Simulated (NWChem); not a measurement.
**HF/6-31G(d) (spherical functions) run of C4H5N (pyrrole)**

What is the electronic atomisation energy of C4H5N (pyrrole) at HF/6-31G* (spherical functions)? 

The results are computed with NWChem 7.3.0.

## (1) Starting point

C4H5N has 10 atoms, charge 0, and is taken as a singlet. SMILES: `c1cc[nH]c1`. Geometry: relaxed at PBE0-D4/def2-TZVP.

Bond lengths: C1–C2 1.417 Å, C2–C3 1.371 Å, C3–N4 1.363 Å, C1–C5 1.371 Å, N4–C5 1.363 Å, C1–H6 1.079 Å, C2–H7 1.079 Å, C3–H8 1.078 Å, N4–H9 1.003 Å, C5–H10 1.078 Å. Some angles: C1–C2–C3 107.3°, C2–C1–C5 107.3°, C2–C3–N4 107.7°, C3–N4–C5 110.0°, C1–C5–N4 107.7°, C1–C2–H7 126.9°, C3–C2–H7 125.7°, C2–C1–H6 126.9°, C5–C1–H6 125.7°, C2–C3–H8 131.0°.

## (2) A single-point energy at HF/6-31G(d) (spherical functions) (run 1)

Contents of c4h5n.xyz:

```xyz
10
C4H5N
C      0.384600     0.594100    -0.956400
C      0.750200    -0.724400    -0.589800
C      0.090300    -1.022300     0.574600
N     -0.655400     0.066100     0.918400
C     -0.486100     1.056300    -0.003400
H      0.721300     1.143400    -1.821400
H      1.421500    -1.381800    -1.119400
H      0.092400    -1.914300     1.179700
H     -1.241900     0.129000     1.729700
H     -0.993800     2.002600     0.090700
```

Contents of c4h5n.nw:

```
start c4h5n
title "C4H5N"
memory 2200 mb

geometry units angstrom noautosym nocenter noautoz
  load format xyz c4h5n.xyz
end

basis "ao basis" spherical bse
  * library 6-31G*
end

scf
  thresh 0.01
  maxiter 80
  noprint "final vectors analysis"
end

task scf
```

The run is started by

```console
nwchem c4h5n.nw > c4h5n.out
```

Output:

```text
Northwest Computational Chemistry Package (NWChem) 7.3.0
             --------------------------------------------------------

           Job information
           ---------------

    nwchem branch   = 7.3.0
    use scalapack   = T
    input           = c4h5n.nw
    prefix          = c4h5n.
    data base       = ./c4h5n.db
    status          = startup
    nproc           =        1

           Memory information
           ------------------

    heap     =     72089596 doubles =      550.0 Mbytes
    stack    =     72089601 doubles =      550.0 Mbytes
    global   =    144179200 doubles =     1100.0 Mbytes (distinct from heap & stack)
    total    =    288358397 doubles =     2200.0 Mbytes
    verify   = yes
    hardfail = no

[... 37 lines left out ...]
            Nuclear Dipole moment (a.u.)
[... 107 lines left out ...]
 1-e energy   =    -598.610253
[... 7 lines left out ...]
         Quadratically convergent ROHF
[... 3 lines left out ...]
 Final Fock-matrix accuracy:          1.000E-07
[... 12 lines left out ...]
         Total SCF energy =   -208.806415447498
[... 1 line left out ...]
      Two-electron energy =    231.615215783309
[... 4 lines left out ...]
             Final eigenvalues
[... 42 lines left out ...]
  Mulliken analysis of the total density
  --------------------------------------

    Atom       Charge   Shell Charges
 -----------   ------   -------------------------------------------------------
    1 C    6     6.27   2.00  0.67  2.02  0.51  1.03  0.05
    2 C    6     6.27   2.00  0.67  2.02  0.51  1.03  0.05
    3 C    6     5.97   2.00  0.67  1.99  0.41  0.84  0.06
[... 6 lines of this table left out ...]
   10 H    1     0.79   0.52  0.27

       Multipole analysis of the density wrt the origin
       ------------------------------------------------

     L   x y z        total         open         nuclear
     -   - - -        -----         ----         -------
     0   0 0 0     -0.000000      0.000000     36.000000

     1   1 0 0     -0.444173      0.000000     -0.291585
[... 8 lines of this table left out ...]
     2   0 0 2    -19.608826      0.000000     87.216087

 Task  times  cpu:        8.2s     wall:        8.2s
 Total times  cpu:        8.2s     wall:        8.2s
```

It took 9 s on 1 thread of AMD EPYC 7R43 (Zen 3), shared host; peak memory 0.098 GiB.

## (3) The C atom at the same level (run 2)

Contents of calc.nw:

```
start calc
title "C hf"
memory stack 880 mb heap 220 mb global 1100 mb

geometry units angstrom noautosym nocenter noautoz
   C     0.000000    0.000000    0.000000
end

basis spherical bse
   * library 6-31G*
end

scf
   nopen 2
   uhf
   thresh 1e-05
   maxiter 80
   noprint "final vectors analysis"
end

task scf energy
```

Run the same way, it converges to -37.68058 Eh (log not shown).

## (4) The H atom, same level (run 3)

Contents of h.xyz:

```xyz
1
H
H      0.000000     0.000000     0.000000
```

Contents of h.nw:

```
start h
title "H"
memory total 2200 mb
geometry units angstrom noautosym nocenter noautoz
load format xyz h.xyz
end
basis spherical bse
* library 6-31G*
end
scf
nopen 1
uhf
thresh 0.01
maxiter 80
print low
end
task scf energy
```

Run the same way, it converges to -0.49823 Eh (log not shown).

## (5) The N atom at the same level (run 4)

Contents of struct.nw:

```
START struct
TITLE "N hf"
memory 2200 mb

GEOMETRY noautosym nocenter noautoz
  N        0.000000       0.000000       0.000000
END

BASIS spherical bse
  * library 6-31G*
END

SCF
  quartet
  uhf
  thresh 1e-05
  maxiter 80
  print low
END

TASK scf energy
```

Run the same way, it converges to -54.38501 Eh (log not shown).

## (6) All runs side by side

```
run                             level  SCF convergence threshold  partner  energy (Eh)  wall time
  1   HF/6-31G* (spherical functions)                       0.01     base  -208.806415        9 s
  2  UHF/6-31G* (spherical functions)                      1e-05    atoms   -37.680577     0.75 s
  3  UHF/6-31G* (spherical functions)                       0.01    atoms    -0.498233     0.66 s
  4  UHF/6-31G* (spherical functions)                      1e-05    atoms   -54.385008     0.75 s
```

## (7) Results

At HF/6-31G* (spherical functions):

```
                     quantity         value
         N atom: total energy  -54.38501 Eh
                 N atom: ⟨S²⟩         3.755
electronic atomisation energy     32.870 eV
```

**Reading.** Taking the molecule apart into free atoms costs 32.87 eV (3171 kJ/mol), before zero-point energy and without spin-orbit coupling. Hartree–Fock lacks the correlation of the bonding pairs, which as a rule makes this value much too low; in minimal bases other errors can mask that. All runs together took 11 s, the longest 9 s.
